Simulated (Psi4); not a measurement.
# CBrCl2F (bromodichlorofluoromethane): M06-2X/cc-pVDZ

What is the energy change on altering one bond length of CBrCl2F (bromodichlorofluoromethane) at M06-2X/cc-pVDZ? 

The calculation is run with Psi4 1.11.

3 further runs of the same task are left out: 2 that didn't finish, 1 set aside as unsound or not needed.

**1. The molecule**

CBrCl2F has 5 atoms, charge 0, and is taken as a singlet. SMILES: `FC(Cl)(Cl)Br`. The coordinates come from a PBE0-D4/def2-TZVP relaxation.

Bond lengths: F1–C2 1.332 Å, C2–Cl3 1.756 Å, C2–Cl4 1.756 Å, C2–Br5 1.940 Å. Angles: F1–C2–Cl3 108.7°, F1–C2–Cl4 108.7°, F1–C2–Br5 108.1°, Cl3–C2–Cl4 110.6°, Cl3–C2–Br5 110.4°, Cl4–C2–Br5 110.4°.

**2. Energy and gradient at M06-2X/cc-pVDZ**

cbrcl2f.xyz

```xyz
5
CBrCl2F
F     -0.145400     0.066000     1.392100
C     -0.007200    -0.045400     0.072100
Cl     1.255600    -1.218600    -0.263900
Cl    -1.537300    -0.570800    -0.611000
Br     0.484000     1.695200    -0.630600
```

run_ase.py

```python
import numpy as np
from ase.calculators.psi4 import Psi4
from ase.io import read

a = read('cbrcl2f.xyz')
calc = Psi4(atoms=a, method='m06-2x', basis='cc-pVDZ', memory='1600MB', num_threads=1, charge=0, multiplicity=1, label='psi4-calc', reference='rks')
calc.psi4.set_options({'puream': True, 'e_convergence': 1e-09, 'd_convergence': 1e-08, 'scf_type': 'pk', 'dft_radial_points': 99, 'dft_spherical_points': 590})
a.calc = calc

forces = a.get_forces()
print(f'energy: {a.get_potential_energy():.6f} eV')
print('forces / eV A^-1')
print(np.round(forces, 5))
```

Command:

```console
$ python run_ase.py
```

psi4-calc.dat:

```text
[...]
  Running in c1 symmetry.
[...]
  Nuclear repulsion =  527.145335204630442
[...]
  Multiplicity = 1
[...]
  Nalpha       = 42
  Nbeta        = 42
[...]
    Number of basis functions: 91
[...]
   @RKS iter   1: -3632.24750107786349   -1.28107e+00   7.50700e-03 DIIS/ADIIS
[...]
   @RKS iter  12: -3632.43150743657452    3.63798e-12   2.91264e-09 DIIS
[...]
    Orbital Energies [Eh]
    ---------------------
    Doubly Occupied:
       1A   -485.431374     2A   -102.697444     3A   -102.697435
       4A    -63.423725     5A    -57.245251     6A    -57.242593
       7A    -57.242558     8A    -25.316816     9A    -10.806249
      10A     -9.844477    11A     -9.844424    12A     -9.073880
      13A     -7.566235    14A     -7.566225    15A     -7.558346
      16A     -7.558337    17A     -7.558281    18A     -7.558272
      19A     -6.898317    20A     -6.886725    21A     -6.886631
      22A     -2.926125    23A     -2.921999    24A     -2.921922
      25A     -2.911614    26A     -2.911611    27A     -1.434858
      28A     -1.041001    29A     -0.959163    30A     -0.905567
      31A     -0.757090    32A     -0.633649    33A     -0.632603
      34A     -0.625659    35A     -0.500542    36A     -0.494760
[...]
  @RKS Final Energy: -3632.43150743657452
   => Energetics <=
    Nuclear Repulsion Energy =            527.1453352046304417
    One-Electron Energy =               -6093.7597440951631143
    Two-Electron Energy =                2011.5432347816015408
    DFT Exchange-Correlation Energy =     -77.3603333276433602
    Empirical Dispersion Energy =           0.0000000000000000
    VV10 Nonlocal Energy =                  0.0000000000000000
    Total Energy =                      -3632.4315074365749751
[...]
 Multipole Moments:
 ------------------------------------------------------------------------------------
     Multipole            Electronic (a.u.)      Nuclear  (a.u.)        Total (a.u.)
 ------------------------------------------------------------------------------------
 L = 1.  Multiply by 2.5417464519 to convert [e a0] to [Debye]
 Dipole X            :          2.1121631           -2.0955567            0.0166063
 Dipole Y            :          8.2213722           -8.2301082           -0.0087361
 Dipole Z            :         -1.6483350            1.4978529           -0.1504821
 Magnitude           :                                                    0.1516474
[...]
  -Total Gradient:
     Atom            X                  Y                   Z
    ------   -----------------  -----------------  -----------------
       1        0.000244973519    -0.000351196888    -0.002604295617
       2       -0.000641199499    -0.003430675282    -0.001361341782
       3       -0.005280299292     0.004831496441     0.000914542555
       4        0.006481446233     0.002095267374     0.002379415887
       5       -0.000809837251    -0.003144817820     0.000712456566
[...]
```

Standard output:

```text
energy: -98843.495956 eV
forces / eV A^-1
[[-0.0126   0.01806  0.13392]
 [ 0.03297  0.17641  0.07   ]
 [ 0.27152 -0.24845 -0.04703]
 [-0.33329 -0.10774 -0.12235]
 [ 0.04164  0.16171 -0.03664]]
```

Run time: 2.7 min. Hardware: 1 thread of Intel Xeon Platinum 8488C (Sapphire Rapids), shared host; peak memory 1.1 GiB.

**3. The distorted shape**

cbrcl2f.in

```
memory 1600 MB

molecule {
  F     -0.538351    -1.326449     1.954247
  C     -0.400151    -1.437849     0.634247
  Cl     0.862649    -2.611049     0.298247
  Cl    -1.930251    -1.963249    -0.048853
  Br     0.484000     1.695200    -0.630600
  symmetry c1
  no_reorient
  no_com
}

set globals {
  basis                cc-pVDZ
  puream               true
  e_convergence        1e-09
  d_convergence        1e-08
  scf_type             pk
  dft_radial_points    99
  dft_spherical_points 590
}

result = gradient("m06-2x")
```

Command:

```console
$ psi4 -i cbrcl2f.in -o cbrcl2f.out -n 1
```

cbrcl2f.out:

```text
[...]
  Running in c1 symmetry.
[...]
  Nuclear repulsion =  414.951965201277460
[...]
  Multiplicity = 1
[...]
  Nalpha       = 42
  Nbeta        = 42
[...]
    Number of basis functions: 91
[...]
   @RKS iter   1: -3631.90434370762432   -1.45311e+00   8.73944e-03 ADIIS/DIIS
[...]
   @RKS iter  16: -3632.29930132428353   -1.07775e-10   9.89580e-09 DIIS
[...]
    Orbital Energies [Eh]
    ---------------------
    Doubly Occupied:
       1A   -485.381129     2A   -102.746592     3A   -102.746586
       4A    -63.370988     5A    -57.192994     6A    -57.190136
       7A    -57.190135     8A    -25.368691     9A    -10.845335
      10A     -9.892133    11A     -9.892074    12A     -9.016489
      13A     -7.613845    14A     -7.613838    15A     -7.606347
      16A     -7.606341    17A     -7.605499    18A     -7.605492
      19A     -6.840459    20A     -6.829309    21A     -6.829304
      22A     -2.867447    23A     -2.864210    24A     -2.864205
      25A     -2.854380    26A     -2.854380    27A     -1.474324
      28A     -1.065344    29A     -0.995985    30A     -0.800682
      31A     -0.794876    32A     -0.668651    33A     -0.662598
      34A     -0.645933    35A     -0.529532    36A     -0.499568
[...]
  @RKS Final Energy: -3632.29930132428353
   => Energetics <=
    Nuclear Repulsion Energy =            414.9519652012774600
    One-Electron Energy =               -5869.5022613757992076
    Two-Electron Energy =                1899.5125953811366344
    DFT Exchange-Correlation Energy =     -77.2616005308985621
    Empirical Dispersion Energy =           0.0000000000000000
    VV10 Nonlocal Energy =                  0.0000000000000000
    Total Energy =                      -3632.2993013242835332
[...]
 Multipole Moments:
 ------------------------------------------------------------------------------------
     Multipole            Electronic (a.u.)      Nuclear  (a.u.)        Total (a.u.)
 ------------------------------------------------------------------------------------
 L = 1.  Multiply by 2.5417464519 to convert [e a0] to [Debye]
 Dipole X            :         15.4898061          -15.9781994           -0.4883933
 Dipole Y            :         71.8174221          -73.6921398           -1.8747177
 Dipole Z            :         -6.3023656            6.7319660            0.4296004
 Magnitude           :                                                    1.9843515
[...]
  -Total Gradient:
     Atom            X                  Y                   Z
    ------   -----------------  -----------------  -----------------
       1       -0.007905894837    -0.019650810172     0.026951746304
       2        0.011395009457     0.037515757124    -0.021757642196
       3        0.000644898597    -0.024533037395     0.003881907464
       4       -0.012101430028    -0.021575048436     0.002299302273
       5        0.007979707573     0.028257189078    -0.011447069268
[...]
```

Run time: 2 min. Hardware: 1 thread of Intel Xeon Platinum 8488C (Sapphire Rapids), shared host; peak memory 1 GiB.

**4. Outcome**

At M06-2X/cc-pVDZ:

| quantity | value |
| --- | --- |
| first shape: total energy | -3632.43151 Eh |
| first shape: dipole moment | 0.39 D |
| first shape: HOMO energy | -9.86 eV |
| first shape: LUMO energy | -0.59 eV |
| first shape: HOMO–LUMO gap | 9.27 eV |
| first shape: largest force on an atom | 0.371 eV/Å |
| distorted shape: total energy | -3632.29930 Eh |
| distorted shape: dipole moment | 5.04 D |
| distorted shape: HOMO energy | -8.60 eV |
| distorted shape: LUMO energy | -5.28 eV |
| distorted shape: HOMO–LUMO gap | 3.32 eV |
| distorted shape: largest force on an atom | 2.306 eV/Å |
| energy change with the C2–Br5 bond stretched from 1.940 to 3.493 Å | 3.598 eV |

**Reading.** One bond (distorted shape) is far stretched, which a spin-restricted single reference describes badly; a broken-symmetry solution may lie lower. With the C2–Br5 bond stretched from 1.940 to 3.493 Å the energy rises by 3.60 eV (83 kcal/mol). The first shape isn't relaxed at this level, so the change isn't measured from a minimum. A restricted reference can't describe the breaking bond well at this length. The largest force (first shape) is 0.37 eV/Å: the shape isn't a stationary point for this species at this level.
